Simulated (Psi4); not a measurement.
# PBE/def2-SVP (sweep point 1) run of AlClF2 (SMILES [F][Al]([F])[Cl])

Aim: the vertical ionisation energy of AlClF2 at PBE/def2-SVP (sweep point 1), from 2 runs. Input form: a Python script.

The calculation is run with Psi4 1.11.

## 1. The system as given

AlClF2: 4 atoms, total charge 0, spin state singlet. As SMILES, `[F][Al]([F])[Cl]`. Geometry: relaxed at PBE0-D4/def2-TZVP.

Bond lengths: F1–Al2 1.631 Å, Al2–F3 1.631 Å, Al2–Cl4 2.061 Å. Angles: F1–Al2–F3 119.0°, F1–Al2–Cl4 120.5°, F3–Al2–Cl4 120.5°.

## 2. A single-point energy at PBE/def2-SVP (sweep point 1)

File alclf2.py:

```python
import psi4

psi4.set_memory(1600000000)
psi4.set_num_threads(1)
psi4.set_output_file('output.dat', False)

m = psi4.geometry("""
0 1
F      0.997200     0.721760     1.149640
Al     0.069280    -0.050750     0.053570
F      0.273490    -1.653820    -0.164660
Cl    -1.339980     0.982810    -1.038560
symmetry c1
""")

psi4.set_options({
    'basis': 'def2-SVP',
    'puream': True,
    'scf_type': 'pk',
    'dft_radial_points': 99,
    'dft_spherical_points': 590,
})

result, w = psi4.energy('pbe', return_wfn=True)
print('E =', round(result, 9))
for k, v in sorted(psi4.core.scalar_variables().items()):
    print(f'{k:45s} {v:18.10f}')
```

Command:

```bash
$ python alclf2.py
```

output.dat:

```text
[...]
  Running in c1 symmetry.
[...]
  Nuclear repulsion =  198.347935170660406
[...]
  Multiplicity = 1
[...]
  Nalpha       = 24
  Nbeta        = 24
[...]
    Number of basis functions: 64
[...]
   @RKS iter   1:  -901.47518996379017   -3.34345e-01   1.05663e-02 DIIS/ADIIS
[...]
   @RKS iter   8:  -901.63116543934836   -1.15373e-07   4.35372e-07 DIIS
[...]
    Orbital Energies [Eh]
    ---------------------
    Doubly Occupied:
       1A   -100.649494     2A    -55.447354     3A    -24.246938
       4A    -24.246896     5A     -9.186199     6A     -7.013366
       7A     -7.008165     8A     -7.007285     9A     -4.002729
      10A     -2.612221    11A     -2.606644    12A     -2.606315
      13A     -1.045523    14A     -1.036904    15A     -0.757103
      16A     -0.433665    17A     -0.394494    18A     -0.382536
      19A     -0.373472    20A     -0.355580    21A     -0.352962
      22A     -0.350407    23A     -0.310391    24A     -0.302036
[...]
  @RKS Final Energy:  -901.63116543934836
   => Energetics <=
    Nuclear Repulsion Energy =            198.3479351706604064
    One-Electron Energy =               -1646.6445563825955105
    Two-Electron Energy =                 614.1225843711562220
    DFT Exchange-Correlation Energy =     -67.4571285985693976
    Empirical Dispersion Energy =           0.0000000000000000
    VV10 Nonlocal Energy =                  0.0000000000000000
    Total Energy =                       -901.6311654393483650
[...]
 Multipole Moments:
 ------------------------------------------------------------------------------------
     Multipole            Electronic (a.u.)      Nuclear  (a.u.)        Total (a.u.)
 ------------------------------------------------------------------------------------
 L = 1.  Multiply by 2.5417464519 to convert [e a0] to [Debye]
 Dipole X            :          0.7174164           -0.8142203           -0.0968039
 Dipole Y            :         -0.5260053            0.5972125            0.0712072
 Dipole Z            :          0.5556692           -0.6311056           -0.0754364
 Magnitude           :                                                    0.1418877
[...]
```

Standard output:

```text
E = -901.631165439
CURRENT ENERGY                                   -901.6311654393
CURRENT REFERENCE ENERGY                         -901.6311654393
DD SOLVATION ENERGY                                 0.0000000000
DFT FUNCTIONAL TOTAL ENERGY                      -901.6311654393
DFT TOTAL ENERGY                                 -901.6311654393
DFT VV10 ENERGY                                     0.0000000000
DFT XC ENERGY                                     -67.4571285986
GRID ELECTRONS ALPHA                               24.0000039860
GRID ELECTRONS BETA                                24.0000039860
GRID ELECTRONS TOTAL                               48.0000079720
NUCLEAR REPULSION ENERGY                          198.3479351707
ONE-ELECTRON ENERGY                             -1646.6445563826
PCM POLARIZATION ENERGY                             0.0000000000
PE ENERGY                                           0.0000000000
SCF ITERATION ENERGY                             -901.6311654393
SCF ITERATIONS                                      8.0000000000
SCF TOTAL ENERGY                                 -901.6311654393
TWO-ELECTRON ENERGY                               614.1225843712
XC GRID RADIAL POINTS                              99.0000000000
XC GRID SPHERICAL POINTS                          590.0000000000
XC GRID TOTAL POINTS                           223294.0000000000
```

It took 6.9 s on 1 thread of Intel Xeon at 2.70GHz, shared host; peak memory 0.54 GiB.

## 3. The doublet cation, same level

File alclf2.py:

```python
import psi4

psi4.set_memory('1600 MB')
psi4.set_num_threads(1)
psi4.set_output_file('output.dat', False)

mol = psi4.geometry("""
1 2
F      0.997200     0.721760     1.149640
Al     0.069280    -0.050750     0.053570
F      0.273490    -1.653820    -0.164660
Cl    -1.339980     0.982810    -1.038560
symmetry c1
""")

options = {'reference': 'uks', 'puream': True, 'scf_type': 'pk', 'dft_radial_points': 99, 'dft_spherical_points': 590, 'maxiter': 100}
psi4.set_options(options)

e_tot = psi4.energy('pbe/def2-SVP', molecule=mol)
print('E =', round(e_tot, 9))
for k, v in sorted(psi4.core.scalar_variables().items()):
    print(f'{k:45s} {v:18.10f}')
```

Command:

```bash
$ python alclf2.py
```

output.dat:

```text
[...]
  Running in c1 symmetry.
[...]
  Nuclear repulsion =  198.347935170660406
[...]
  Multiplicity = 2
[...]
  Nalpha       = 24
  Nbeta        = 23
[...]
    Number of basis functions: 64
[...]
   @UKS iter   1:  -900.99259825883018    1.48247e-01   1.04008e-02 DIIS/ADIIS
[...]
   @UKS iter  12:  -901.18717521406268   -3.50246e-08   8.99943e-07 DIIS
[...]
   @S^2 Observed:                7.518309668E-01
[...]
    Orbital Energies [Eh]
    ---------------------
    Alpha Occupied:
       1A   -100.984115     2A    -55.718212     3A    -24.518009
       4A    -24.517966     5A     -9.519213     6A     -7.351397
       7A     -7.342516     8A     -7.336586     9A     -4.271978
      10A     -2.880526    11A     -2.876630    12A     -2.875714
      13A     -1.309717    14A     -1.301348    15A     -1.077528
      16A     -0.697648    17A     -0.657214    18A     -0.654463
      19A     -0.633564    20A     -0.630134    21A     -0.624995
      22A     -0.613034    23A     -0.608124    24A     -0.601309
    Alpha Virtual:
      25A     -0.310814    26A     -0.267258    27A     -0.177446
[...]
  @UKS Final Energy:  -901.18717521406268
   => Energetics <=
    Nuclear Repulsion Energy =            198.3479351706604064
    One-Electron Energy =               -1633.0733407500561043
    Two-Electron Energy =                 600.5961023806293042
    DFT Exchange-Correlation Energy =     -67.0578720152961552
    Empirical Dispersion Energy =           0.0000000000000000
    VV10 Nonlocal Energy =                  0.0000000000000000
    Total Energy =                       -901.1871752140626768
[...]
 Multipole Moments:
 ------------------------------------------------------------------------------------
     Multipole            Electronic (a.u.)      Nuclear  (a.u.)        Total (a.u.)
 ------------------------------------------------------------------------------------
 L = 1.  Multiply by 2.5417464519 to convert [e a0] to [Debye]
 Dipole X            :          0.2040835           -0.8142203           -0.6101368
 Dipole Y            :         -0.1494750            0.5972125            0.4477375
 Dipole Z            :          0.1577957           -0.6311056           -0.4733099
 Magnitude           :                                                    0.8926130
[...]
```

Standard output:

```text
E = -901.187175214
CURRENT ENERGY                                   -901.1871752141
CURRENT REFERENCE ENERGY                         -901.1871752141
DD SOLVATION ENERGY                                 0.0000000000
DFT FUNCTIONAL TOTAL ENERGY                      -901.1871752141
DFT TOTAL ENERGY                                 -901.1871752141
DFT VV10 ENERGY                                     0.0000000000
DFT XC ENERGY                                     -67.0578720153
GRID ELECTRONS ALPHA                               24.0000041808
GRID ELECTRONS BETA                                23.0000038657
GRID ELECTRONS TOTAL                               47.0000080465
NUCLEAR REPULSION ENERGY                          198.3479351707
ONE-ELECTRON ENERGY                             -1633.0733407501
PCM POLARIZATION ENERGY                             0.0000000000
PE ENERGY                                           0.0000000000
SCF ITERATION ENERGY                             -901.1871752141
SCF ITERATIONS                                     12.0000000000
SCF TOTAL ENERGY                                 -901.1871752141
TWO-ELECTRON ENERGY                               600.5961023806
XC GRID RADIAL POINTS                              99.0000000000
XC GRID SPHERICAL POINTS                          590.0000000000
XC GRID TOTAL POINTS                           223294.0000000000
```

Run time: 11 s. Hardware: 1 thread of Intel Xeon at 2.70GHz, shared host; peak memory 0.54 GiB.

## 4. Outcome

At PBE/def2-SVP (sweep point 1):

| quantity | value |
| --- | --- |
| singlet AlClF2: total energy | -901.63117 Eh |
| singlet AlClF2: dipole moment | 0.36 D |
| singlet AlClF2: HOMO energy | -8.22 eV |
| singlet AlClF2: LUMO energy | -2.03 eV |
| singlet AlClF2: HOMO–LUMO gap | 6.19 eV |
| doublet cation: total energy | -901.18718 Eh |
| doublet cation: HOMO energy (highest over α and β) | -16.11 eV |
| doublet cation: LUMO energy (lowest over α and β) | -15.75 eV |
| doublet cation: ⟨S²⟩ | 0.752 |
| vertical ionisation energy (to the doublet cation) | 12.082 eV |

**Reading.** The vertical ionisation energy comes to 12.08 eV (1166 kJ/mol). −ε(HOMO) before ionisation, 8.22 eV, is 3.86 eV below this ionisation energy.
